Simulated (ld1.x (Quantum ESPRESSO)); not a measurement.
# An RRKJ potential for hydrogen, from input to tests

Aim: build the potential from the settings below, then test how well it stands in for the atom: other configurations, scattering, ghost states and the plane-wave cutoff that it needs.

The numbers are computed with ld1.x (Quantum ESPRESSO) 7.5 (PBEsol, scalar-relativistic, spin-unpolarised reference atom).

### 1 The design

Typed settings, in words:

```
element                 : hydrogen (H, Z = 1)
type                    : norm-conserving RRKJ (Kleinman–Bylander form)
frozen core             : none
valence charge          : 1
reference configuration : 1s1
partial waves           : 1s (bound): rc 1.00 bohr; 2p channel at 0.35 Ry: rc 0.95 bohr
local potential         : all-electron potential smoothed inside 0.90 bohr (lloc = -2)
core correction         : not asked for
```

### 2 Generation

File H.in:

```
 &input
   title='H', zed=1., rel=1, dft='PBESOL', iswitch=3,
   config='1s1 2p-2',
   nld=2, rlderiv=1.10, eminld=-2.0, emaxld=5.0, deld=0.02
 /
 &inputp
   pseudotype=2, tm=.false., rho0=0.01, lloc=-2, rcloc=0.90,
   nlcc=.false.,
   file_pseudopw='H.UPF', file_wfcaegen='ae.wfc', file_wfcncgen='nc.wfc', file_beta='beta', file_chi='chi'
 /
2
1S  1  0   1.00   0.00  1.00  1.00  0.0
2P  2  1  -2.00   0.35  0.95  0.95  0.0
 &test
   configts(1)='1s1'
 /
```

Launch:

```bash
ld1.x < H.in > H.out
```

The output, H.out (without the banner and most projector matrices):

```text
     Program LD1 v.7.5
     --------------------------- All-electron run ----------------------------

     H
     scalar relativistic calculation

     atomic number is  1.00
     dft =PBESOL   lsd =0 sic =0 latt =0  beta=0.20 tr2=1.0E-14
     Exchange-correlation= PBESOL
                           (   1   4  10   8   0   0   0)
     mesh = 929 r(mesh) =  99.48432 a.u. xmin = -7.00 dx = 0.01250
     1 Ry =  13.60569312 eV, c = 137.03599908

     n l     nl                  e(Ry)          e(Ha)          e(eV)
     1 0     1S 1( 1.00)        -0.4654        -0.2327        -6.3320

     final scf error:  8.6E-15 reached in  12 iterations

     Etot =      -0.900064 Ry,      -0.450032 Ha,     -12.246000 eV

     Ekin =       0.871458 Ry,       0.435729 Ha,      11.856796 eV
     Encl =      -1.865461 Ry,      -0.932731 Ha,     -25.380892 eV
     Eh   =       0.573310 Ry,       0.286655 Ha,       7.800273 eV
     Exc  =      -0.479371 Ry,      -0.239686 Ha,      -6.522177 eV

     normalization and overlap integrals

     s(1S/1S) =  1.000000  <r> =   1.6518  <r2> =    3.7265  r(max) =   1.0513

     ------------------------ End of All-electron run ------------------------

     --------------------- Generating NC pseudopotential ---------------------

      Generating local potential from pseudized AE potential:
      Matching radius rcloc =   0.9000
      Enforcing V''(0)=0 (lloc=-2)

      Local pseudo, rcloc= 0.905 Estimated cut-off energy=    35.12 Ry

      Wfc   1S  rcut= 1.000  Estimated cut-off energy=       44.25 Ry
      Using 4 Bessel functions for this wfc, rho(0) = 0.010
      This function has    0 nodes for 0 < r <    1.000

      Wfc   2P  rcut= 0.951  Estimated cut-off energy=      184.94 Ry
      This function has    0 nodes for 0 < r <    0.951

     ------------------- End of pseudopotential generation -------------------

     [... the all-electron block is printed once more ...]


     Computing logarithmic derivative in   1.09831
     Computing logarithmic derivative in   1.09831
     Computing the partial wave expansion
     R is outside the sphere for l=    0 j= 0.00
     R is outside the sphere for l=    1 j= 0.00

     ---------------------- Testing the pseudopotential ----------------------

     H
     scalar relativistic calculation

     atomic number is  1.00   valence charge is  1.00
     dft =PBESOL   lsd =0 sic =0 latt =0  beta=0.20 tr2=1.0E-14
     mesh = 929 r(mesh) =  99.48432 xmin = -7.00 dx = 0.01250

     n l     nl             e AE (Ry)        e PS (Ry)    De AE-PS (Ry)
     1 0     1S   1( 1.00)       -0.46539       -0.46539        0.00000

     eps = 9.8E-15  iter =  8

     Etot =      -0.900064 Ry,      -0.450032 Ha,     -12.246000 eV
     Etotps =    -0.897981 Ry,      -0.448991 Ha,     -12.217654 eV

     Ekin =       1.026743 Ry,       0.513372 Ha,      13.969557 eV
     Encl =      -1.590187 Ry,      -0.795093 Ha,     -21.635594 eV
     Ehrt =       0.570355 Ry,       0.285177 Ha,       7.760069 eV
     Ecxc =      -0.480387 Ry,      -0.240194 Ha,      -6.536002 eV
     Epseu=      -0.424505 Ry,      -0.212252 Ha,      -5.775683 eV

     ---------------------- End of pseudopotential test ----------------------
```

It took 0.28 s on 1 thread of Neoverse-V1, shared host. (Generation and the later configuration tests together.)

Partial waves on a coarse radial grid (AE all-electron, PS pseudo):

| r (bohr) | 1s AE | 1s PS |
| --- | --- | --- |
| 0.050 | 0.0894 | 0.0192 |
| 0.100 | 0.1701 | 0.0468 |
| 0.150 | 0.2426 | 0.0890 |
| 0.200 | 0.3076 | 0.1488 |
| 0.250 | 0.3657 | 0.2248 |
| 0.300 | 0.4173 | 0.3118 |
| 0.350 | 0.4631 | 0.4021 |
| 0.400 | 0.5034 | 0.4874 |
| 0.450 | 0.5388 | 0.5605 |
| 0.500 | 0.5696 | 0.6168 |
| 0.550 | 0.5963 | 0.6549 |
| 0.600 | 0.6192 | 0.6768 |
| 0.650 | 0.6385 | 0.6865 |
| 0.700 | 0.6547 | 0.6890 |
| 0.750 | 0.6680 | 0.6888 |
| 0.800 | 0.6787 | 0.6889 |
| 0.850 | 0.6869 | 0.6907 |
| 0.900 | 0.6929 | 0.6939 |
| 0.950 | 0.6970 | 0.6971 |
| 1.000 | 0.6993 | 0.6993 |
| 1.050 | 0.6999 | 0.6999 |
| 1.100 | 0.6990 | 0.6990 |
| 1.150 | 0.6968 | 0.6968 |
| 1.200 | 0.6934 | 0.6934 |
| 1.250 | 0.6889 | 0.6889 |
| 1.300 | 0.6835 | 0.6835 |

### 3 Transferability test

File H.test.in:

```
 &input
   title='H', zed=1., rel=1, dft='PBESOL', iswitch=2,
   config='1s1 2p-2'
 /
 &test
   file_pseudo='H.UPF', nconf=2,
   configts(1)='1s1',
   configts(2)='1s0.5'
 /
```

Launch:

```bash
ld1.x < H.test.in > H.test.out
```

H.test.out, the pseudopotential blocks, shortened:

```text
     ---------------------- Testing the pseudopotential ----------------------

     H
     scalar relativistic calculation

     atomic number is  1.00   valence charge is  1.00
     dft =PBESOL   lsd =0 sic =0 latt =0  beta=0.20 tr2=1.0E-14
     mesh = 929 r(mesh) =  99.48432 xmin = -7.00 dx = 0.01250

     n l     nl             e AE (Ry)        e PS (Ry)    De AE-PS (Ry)
     1 0     1S   1( 1.00)       -0.46539       -0.46539        0.00000

     eps = 6.9E-15  iter = 23

     Etot =      -0.900064 Ry,      -0.450032 Ha,     -12.246000 eV
     Etotps =    -0.897981 Ry,      -0.448991 Ha,     -12.217654 eV

     Ekin =       1.026743 Ry,       0.513372 Ha,      13.969557 eV
     Encl =      -1.590187 Ry,      -0.795093 Ha,     -21.635594 eV
     Ehrt =       0.570355 Ry,       0.285177 Ha,       7.760069 eV
     Ecxc =      -0.480387 Ry,      -0.240194 Ha,      -6.536002 eV
     Epseu=      -0.424505 Ry,      -0.212252 Ha,      -5.775683 eV

     ---------------------- End of pseudopotential test ----------------------

     ---------------------- Testing the pseudopotential ----------------------

     H
     [...]
     n l     nl             e AE (Ry)        e PS (Ry)    De AE-PS (Ry)
     1 0     1S   1( 0.50)       -0.91309       -0.91151       -0.00158

     eps = 5.2E-15  iter = 34

     Etot =      -0.557674 Ry,      -0.278837 Ha,      -7.587536 eV
     Etotps =    -0.555954 Ry,      -0.277977 Ha,      -7.564142 eV
     dEtot_ae =       0.342391 Ry
     dEtot_ps =       0.342027 Ry,   Delta E=       0.000364 Ry

     [...]
     ---------------------- End of pseudopotential test ----------------------
```

Energies count from the reference configuration 1s1; the error is all-electron less pseudo.

```tsv
valence configuration	charge	ΔE all-electron (eV)	error AE − PS (meV)
1s0.5	+0.5	4.658	+5.0
```

### 4 Does it scatter like the atom?

Taken from the files of the generation run. The phase is arctan(r·u′/u) with u = r·R, unwrapped, with energies in Ry. A pole is an energy at which the radial function vanishes at the test radius. The pseudo phase is shifted by a multiple of π to meet the all-electron one at the reference energy. Levels narrower than the energy grid can be missing from the poles. The last column is the largest difference on the grid between −1 and +1 Ry.

```tsv
channel	radius (bohr)	reference (Ry)	poles AE	poles PS	window around the reference with phases within 0.05 rad (Ry)	largest difference near zero (rad)
s	1.10	-0.47	4.16	4.36	the whole range	0.004
p	1.10	0.35	none	none	the whole range	0.000
```

Phases (rad) along the scan:

| E (Ry) | s AE | s PS | p AE | p PS |
| --- | --- | --- | --- | --- |
| -2.00 | 0.721 | 0.722 | 1.124 | 1.124 |
| -1.52 | 0.562 | 0.564 | 1.101 | 1.101 |
| -1.04 | 0.337 | 0.337 | 1.074 | 1.074 |
| -0.56 | 0.028 | 0.028 | 1.044 | 1.044 |
| -0.08 | -0.336 | -0.336 | 1.009 | 1.009 |
| 0.40 | -0.676 | -0.674 | 0.967 | 0.967 |
| 0.88 | -0.939 | -0.934 | 0.918 | 0.918 |
| 1.36 | -1.125 | -1.119 | 0.858 | 0.858 |
| 1.84 | -1.257 | -1.250 | 0.785 | 0.785 |
| 2.32 | -1.354 | -1.345 | 0.695 | 0.695 |
| 2.80 | -1.429 | -1.418 | 0.582 | 0.582 |
| 3.28 | -1.488 | -1.476 | 0.441 | 0.441 |
| 3.76 | -1.536 | -1.522 | 0.268 | 0.268 |
| 4.24 | -1.577 | -1.562 | 0.063 | 0.064 |
| 4.72 | -1.614 | -1.596 | -0.162 | -0.161 |

### 5 Plane-wave convergence, by spherical Bessel functions

A separate test, outside the generator: the pseudo-atom's Hamiltonian at the reference potential is diagonalised in spherical Bessel functions j_l(qr) that vanish at 20 bohr, with q² up to the cutoff.

All-electron valence levels (Ry): 1s -0.4654. The lowest levels of each channel (Ry) by cutoff; the last column sums, over occupied levels, occupation times the distance from the level at 400 Ry. A positive value at high cutoff is not a bound level.

| cutoff (Ry) | s #1 | p #1 | d #1 | f #1 | Σ f·Δε (mRy) |
| --- | --- | --- | --- | --- | --- |
| 8 | -0.3590 | 0.0306 | 0.0772 | 0.1193 | 106.4 |
| 15 | -0.3714 | 0.0306 | 0.0772 | 0.1193 | 94.0 |
| 30 | -0.3736 | 0.0306 | 0.0772 | 0.1193 | 91.8 |
| 45 | -0.3767 | 0.0306 | 0.0772 | 0.1193 | 88.7 |
| 60 | -0.3867 | 0.0306 | 0.0772 | 0.1193 | 78.7 |
| 90 | -0.4203 | 0.0306 | 0.0772 | 0.1193 | 45.1 |
| 140 | -0.4615 | 0.0306 | 0.0772 | 0.1193 | 3.9 |
| 160 | -0.4646 | 0.0306 | 0.0772 | 0.1193 | 0.8 |
| 200 | -0.4653 | 0.0306 | 0.0772 | 0.1193 | 0.1 |
| 400 | -0.4654 | 0.0306 | 0.0772 | 0.1193 | 0.0 |

The sum stays within 10 mRy from 140 Ry and within 1 mRy from 160 Ry. The sum leaves out empty levels, which can need more. Ghost test: no level below the all-electron spectrum of its channel (s, p, d, f tested).

### 6 Outcome

| quantity | value |
| --- | --- |
| cutoffs for 10 and 1 mRy, occupied levels | 140 Ry and 160 Ry |
| bound ghosts | none found |
| largest test error (AE − PS) | +5.0 meV, for 1s0.5 |
| largest phase difference near zero energy, channels read | 0.004 rad |

In words: The worst unpolarised test, 1s0.5, is off by 5.0 meV on 4.7 eV; by total energies transferability rates as very good. The potential is very hard: the looser tolerance needs 140 Ry. It is free of bound ghosts as far as tested. Near zero energy the phases of the channels with partial waves agree within 0.004 rad.
